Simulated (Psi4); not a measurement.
# One shape, several levels: doublet C2H3IO+

Wanted: a comparison of 5 runs (U-r2SCAN/def2-SVP, U-revPBE/def2-SVP, UBHLYP/def2-SVP, UM06-L/def2-SVP, UPBE0/def2-SVP) of doublet C2H3IO+. 

The results are computed with Psi4 1.11.

3 further runs of the same task are left out: 3 that didn't finish.

### 1 Starting point

C2H3IO+: 7 atoms, total charge +1, spin state doublet. As SMILES of the parent species, `CC(=O)I`. The coordinates come from a PBE0-D4/def2-TZVP relaxation. That shape belongs to the parent species and isn't relaxed for this state.

Bond lengths: C1–C2 1.492 Å, C2–O3 1.175 Å, C2–I4 2.199 Å, C1–H5 1.090 Å, C1–H6 1.091 Å, C1–H7 1.091 Å. Angles: C1–C2–O3 128.0°, C1–C2–I4 111.9°, O3–C2–I4 120.1°, C2–C1–H5 109.4°, C2–C1–H6 109.1°, C2–C1–H7 109.2°, H5–C1–H6 110.8°, H5–C1–H7 110.9°, H6–C1–H7 107.4°.

### 2 A single-point energy at U-r2SCAN/def2-SVP (core potential) (run 1)

input.json reads:

```json
{
 "schema_name": "qcschema_input",
 "schema_version": 1,
 "molecule": {
  "schema_name": "qcschema_molecule",
  "schema_version": 2,
  "symbols": ["C", "C", "O", "I", "H", "H", "H"],
  "geometry": [0.52415334, 1.22550629, 0.31424256, -0.05446191, -1.51735559, 0.01889726, 1.0646717, -3.24768332, 0.84703194, -3.45560988, -2.14185338, -2.28503793, 2.21373857, 1.4482861, 1.47256908, 0.79788016, 2.06352424, -1.5497455, -1.09035308, 2.16961346, 1.18204259],
  "molecular_charge": 1,
  "molecular_multiplicity": 2,
  "fix_symmetry": "c1"
 },
 "driver": "energy",
 "model": {
  "method": "r2scan",
  "basis": "def2-SVP"
 },
 "keywords": {
  "reference": "uks",
  "puream": true,
  "e_convergence": 1e-09,
  "d_convergence": 1e-08,
  "scf_type": "pk",
  "dft_radial_points": 99,
  "dft_spherical_points": 590,
  "maxiter": 100,
  "scf_properties": ["QUADRUPOLE", "MAYER_INDICES", "DIPOLE"]
 }
}
```

On the command line:

```
$ psi4 --qcschema input.json -n 1 --memory 2200MB
```

stdout:

```text
[...]
    !!!  WARNING: ECP capability is in beta. Please check occupations closely.  !!!
[...]
  Running in c1 symmetry.
[...]
  Nuclear repulsion =  172.521789890691878
[...]
  Multiplicity = 2
[...]
  Nalpha       = 24
  Nbeta        = 23
[...]
    Number of basis functions: 83
[...]
   @UKS iter   1:  -450.31754711924822   -2.54437e+00   7.50561e-03 ADIIS/DIIS
[...]
   @UKS iter  18:  -450.50377882234466   -5.79803e-12   9.32180e-09 DIIS
[...]
   @S^2 Observed:                7.551402226E-01
[...]
    Orbital Energies [Eh]
    ---------------------
    Alpha Occupied:
       1A    -19.264959     2A    -10.422613     3A    -10.283836
       4A     -7.072376     5A     -5.097230     6A     -5.084840
       7A     -5.075096     8A     -2.148965     9A     -2.147488
      10A     -2.139131    11A     -2.128991    12A     -2.128091
      13A     -1.305905    14A     -0.975296    15A     -0.926257
      16A     -0.743300    17A     -0.689323    18A     -0.666657
      19A     -0.665314    20A     -0.591567    21A     -0.586005
      22A     -0.533418    23A     -0.510872    24A     -0.506026
    Alpha Virtual:
      25A     -0.301204    26A     -0.299140    27A     -0.096681
[...]
  @UKS Final Energy:  -450.50377882234466
   => Energetics <=
    Nuclear Repulsion Energy =            172.5217898906918776
    One-Electron Energy =               -1056.2733834673927049
    Two-Electron Energy =                 475.6881694592200347
    DFT Exchange-Correlation Energy =     -42.4403547048639282
    Empirical Dispersion Energy =           0.0000000000000000
    VV10 Nonlocal Energy =                  0.0000000000000000
    Total Energy =                       -450.5037788223446569
[...]
 Multipole Moments:
 ------------------------------------------------------------------------------------
     Multipole            Electronic (a.u.)      Nuclear  (a.u.)        Total (a.u.)
 ------------------------------------------------------------------------------------
 L = 1.  Multiply by 2.5417464519 to convert [e a0] to [Debye]
 Dipole X            :        -43.1996526           43.7940680            0.5944154
 Dipole Y            :        -14.0013574           15.2296696            1.2283122
 Dipole Z            :        -29.0364235           29.3973935            0.3609700
 Magnitude           :                                                    1.4115169
 L = 2.  Multiply by 1.3450342976 to convert [e a0^2] to [Debye ang]
 Quadrupole XX       :       -269.2098332          244.5210679          -24.6887654
 Quadrupole XY       :        -58.8389871           62.9242286            4.0852415
[...]
```

The result, in JSON:

```text
{
 "driver": "energy",
 "model": {
  "method": "r2scan",
  "basis": "def2-SVP"
 },
 "success": true,
 "return_result": -450.50377882234466,
 "properties": {
  "calcinfo_nbasis": 83,
  "calcinfo_nmo": 83,
  "calcinfo_nalpha": 24,
  "calcinfo_nbeta": 23,
  "calcinfo_natom": 7,
  "nuclear_repulsion_energy": 172.52178989069188,
  "return_energy": -450.50377882234466,
  "scf_one_electron_energy": -1056.2733834673927,
  "scf_two_electron_energy": 475.68816945922003,
  "scf_xc_energy": -42.44035470486393,
  "scf_dipole_moment": [0.5944153976815514, 1.2283122020932176, 0.3609700485013221],
  "scf_total_energy": -450.50377882234466,
  "scf_iterations": 18
 }
}
```

It took 97 s on 1 thread of Intel Xeon Platinum 8259CL at 2.50GHz (Skylake/Cascade Lake), shared host; peak memory 1.3 GiB.

### 3 Energy and gradient at U-revPBE/def2-SVP (core potential) (run 2)

c2h3io.py reads:

```python
import psi4

psi4.set_memory(2200000000)
psi4.set_num_threads(1)
psi4.set_output_file('psi4.out', False)

mol = psi4.geometry("""
1 2
C      0.277370     0.648510     0.166290
C     -0.028820    -0.802950     0.010000
O      0.563400    -1.718600     0.448230
I     -1.828630    -1.133420    -1.209190
H      1.171460     0.766400     0.779250
H      0.422220     1.091970    -0.820090
H     -0.576990     1.148110     0.625510
symmetry c1
""")

psi4.set_options({
    'basis': 'def2-SVP',
    'reference': 'uks',
    'puream': True,
    'e_convergence': 1e-09,
    'd_convergence': 1e-08,
    'scf_type': 'pk',
    'dft_radial_points': 99,
    'dft_spherical_points': 590,
    'maxiter': 100,
})

e_tot, wfn = psi4.gradient('REVPBE', molecule=mol, return_wfn=True)
psi4.oeprop(wfn, 'DIPOLE', 'LOWDIN_CHARGES', 'WIBERG_LOWDIN_INDICES')
print('gradient / Eh bohr^-1')
print(e_tot.np.round(6))
print(f'energy = {wfn.energy():.10f} Eh')
```

On the command line:

```
$ python c2h3io.py
```

psi4.out, shortened:

```text
[...]
    !!!  WARNING: ECP capability is in beta. Please check occupations closely.  !!!
[...]
  Running in c1 symmetry.
[...]
  Nuclear repulsion =  172.521789795814897
[...]
  Multiplicity = 2
[...]
  Nalpha       = 24
  Nbeta        = 23
[...]
    Number of basis functions: 83
[...]
   @UKS iter   1:  -450.27736485388533   -2.39208e+00   7.64349e-03 ADIIS/DIIS
[...]
   @UKS iter  17:  -450.48387971614733   -1.19371e-12   2.18187e-09 DIIS
[...]
   @S^2 Observed:                7.525972924E-01
[...]
  @UKS Final Energy:  -450.48387971614733
   => Energetics <=
    Nuclear Repulsion Energy =            172.5217897958148967
    One-Electron Energy =               -1056.3840663560351913
    Two-Electron Energy =                 475.8006202892144074
    DFT Exchange-Correlation Energy =     -42.4222234451414479
    Empirical Dispersion Energy =           0.0000000000000000
    VV10 Nonlocal Energy =                  0.0000000000000000
    Total Energy =                       -450.4838797161473281
[...]
  -Total Gradient:
     Atom            X                  Y                   Z
    ------   -----------------  -----------------  -----------------
       1        0.001950178760     0.007862252698     0.001054902359
       2       -0.015402293617    -0.042945933786    -0.008993109431
       3        0.000050633998     0.033452695834    -0.001175822664
       4        0.016485351848     0.014154163827     0.010769437696
       5       -0.009762987550    -0.001998948011    -0.006667229253
       6       -0.003533878334    -0.004876918732     0.012452434123
       7        0.010211721007    -0.005651642816    -0.007441323735
[...]
 Multipole Moments:
 ------------------------------------------------------------------------------------
     Multipole            Electronic (a.u.)      Nuclear  (a.u.)        Total (a.u.)
 ------------------------------------------------------------------------------------
 L = 1.  Multiply by 2.5417464519 to convert [e a0] to [Debye]
 Dipole X            :        -43.1533120           43.7940681            0.6407561
 Dipole Y            :        -14.0553984           15.2296697            1.1742712
 Dipole Z            :        -29.0027354           29.3973936            0.3946581
 Magnitude           :                                                    1.3947173
[...]
```

Standard output:

```text
gradient / Eh bohr^-1
[[ 1.9500e-03  7.8620e-03  1.0550e-03]
 [-1.5402e-02 -4.2946e-02 -8.9930e-03]
 [ 5.1000e-05  3.3453e-02 -1.1760e-03]
 [ 1.6485e-02  1.4154e-02  1.0769e-02]
 [-9.7630e-03 -1.9990e-03 -6.6670e-03]
 [-3.5340e-03 -4.8770e-03  1.2452e-02]
 [ 1.0212e-02 -5.6520e-03 -7.4410e-03]]
energy = -450.4838797161 Eh
```

Wall time 44 s (1 thread of Intel Xeon Platinum 8259CL at 2.50GHz (Skylake/Cascade Lake), shared host); peak memory 1.1 GiB.

Runs 3 to 4 aren't shown in full; the table further down has their settings and results.

### 4 Energy and gradient at UPBE0/def2-SVP (core potential) (run 5)

input.in reads:

```
memory 2.2 GB

molecule {
  1 2
  C      0.277370     0.648510     0.166290
  C     -0.028820    -0.802950     0.010000
  O      0.563400    -1.718600     0.448230
  I     -1.828630    -1.133420    -1.209190
  H      1.171460     0.766400     0.779250
  H      0.422220     1.091970    -0.820090
  H     -0.576990     1.148110     0.625510
  symmetry c1
  no_reorient
  no_com
}

set reference uks
set puream true
set e_convergence 1e-09
set d_convergence 1e-08
set scf_type pk
set dft_radial_points 99
set dft_spherical_points 590
set maxiter 100

E, wfn = gradient('pbe0/def2-SVP', return_wfn=True)
oeprop(wfn, 'WIBERG_LOWDIN_INDICES', 'QUADRUPOLE', 'LOWDIN_CHARGES')
```

On the command line:

```
$ psi4 -i input.in -o input.out -n 1
```

input.out, shortened:

```text
[...]
    !!!  WARNING: ECP capability is in beta. Please check occupations closely.  !!!
[...]
  Running in c1 symmetry.
[...]
  Nuclear repulsion =  172.521789795814840
[...]
  Multiplicity = 2
[...]
  Nalpha       = 24
  Nbeta        = 23
[...]
    Number of basis functions: 83
[...]
   @UKS iter   1:  -450.16260039750614   -2.69817e+00   6.75086e-03 ADIIS/DIIS
[...]
   @UKS iter  22:  -450.30879498821258   -8.01492e-12   5.66211e-09 DIIS
[...]
   @S^2 Observed:                7.533559849E-01
[...]
  @UKS Final Energy:  -450.30879498821258
   => Energetics <=
    Nuclear Repulsion Energy =            172.5217897958148399
    One-Electron Energy =               -1056.2474523448968284
    Two-Electron Energy =                 465.5580997195374948
    DFT Exchange-Correlation Energy =     -32.1412321586680818
    Empirical Dispersion Energy =           0.0000000000000000
    VV10 Nonlocal Energy =                  0.0000000000000000
    Total Energy =                       -450.3087949882125827
[...]
  -Total Gradient:
     Atom            X                  Y                   Z
    ------   -----------------  -----------------  -----------------
       1        0.008327258902     0.008799816688     0.005404539107
       2       -0.048908561794    -0.013407993667    -0.032982352752
       3        0.025526807923    -0.001863452176     0.017530204576
       4        0.017295927538     0.012277650838     0.011391655783
       5       -0.005040107067     0.000551141563    -0.003510007012
       6       -0.002900768444    -0.002931399015     0.007312962882
       7        0.005700107278    -0.003428992029    -0.005146438825
[...]
 Multipole Moments:
 ------------------------------------------------------------------------------------
     Multipole            Electronic (a.u.)      Nuclear  (a.u.)        Total (a.u.)
 ------------------------------------------------------------------------------------
[...]
```

Wall time 55 s (1 thread of Intel Xeon Platinum 8259CL at 2.50GHz (Skylake/Cascade Lake), shared host); peak memory 1.1 GiB.

### 5 The series

| run | level | task | energy (Eh) | HOMO energy (eV) | LUMO energy (eV) | ⟨S²⟩ | wall time |
| --- | --- | --- | --- | --- | --- | --- | --- |
| 1 | U-r2SCAN/def2-SVP (core potential) | energy | -450.503779 | -13.42 | -12.78 | 0.755 | 97 s |
| 2 | U-revPBE/def2-SVP (core potential) | gradient | -450.483880 | -13.01 | -12.74 | 0.753 | 44 s |
| 3 | UBHLYP/def2-SVP (core potential) | energy | -450.325600 | -15.35 | -11.16 | 0.753 | 51 s |
| 4 | UM06-L/def2-SVP (core potential) | energy | -450.627708 | -13.25 | -12.82 | 0.753 | 81 s |
| 5 | UPBE0/def2-SVP (core potential) | gradient | -450.308795 | -14.23 | -12.09 | 0.753 | 55 s |

### 6 Results

```
                                 quantity          value
                      run 5: total energy  -450.30879 Eh
run 5: HOMO energy (highest over α and β)      -14.23 eV
 run 5: LUMO energy (lowest over α and β)      -12.09 eV
                              run 5: ⟨S²⟩          0.753
          run 5: largest force on an atom     3.111 eV/Å
```

Totals of different functionals can't be ranked against each other. All runs together took 5.5 min, the longest 97 s.
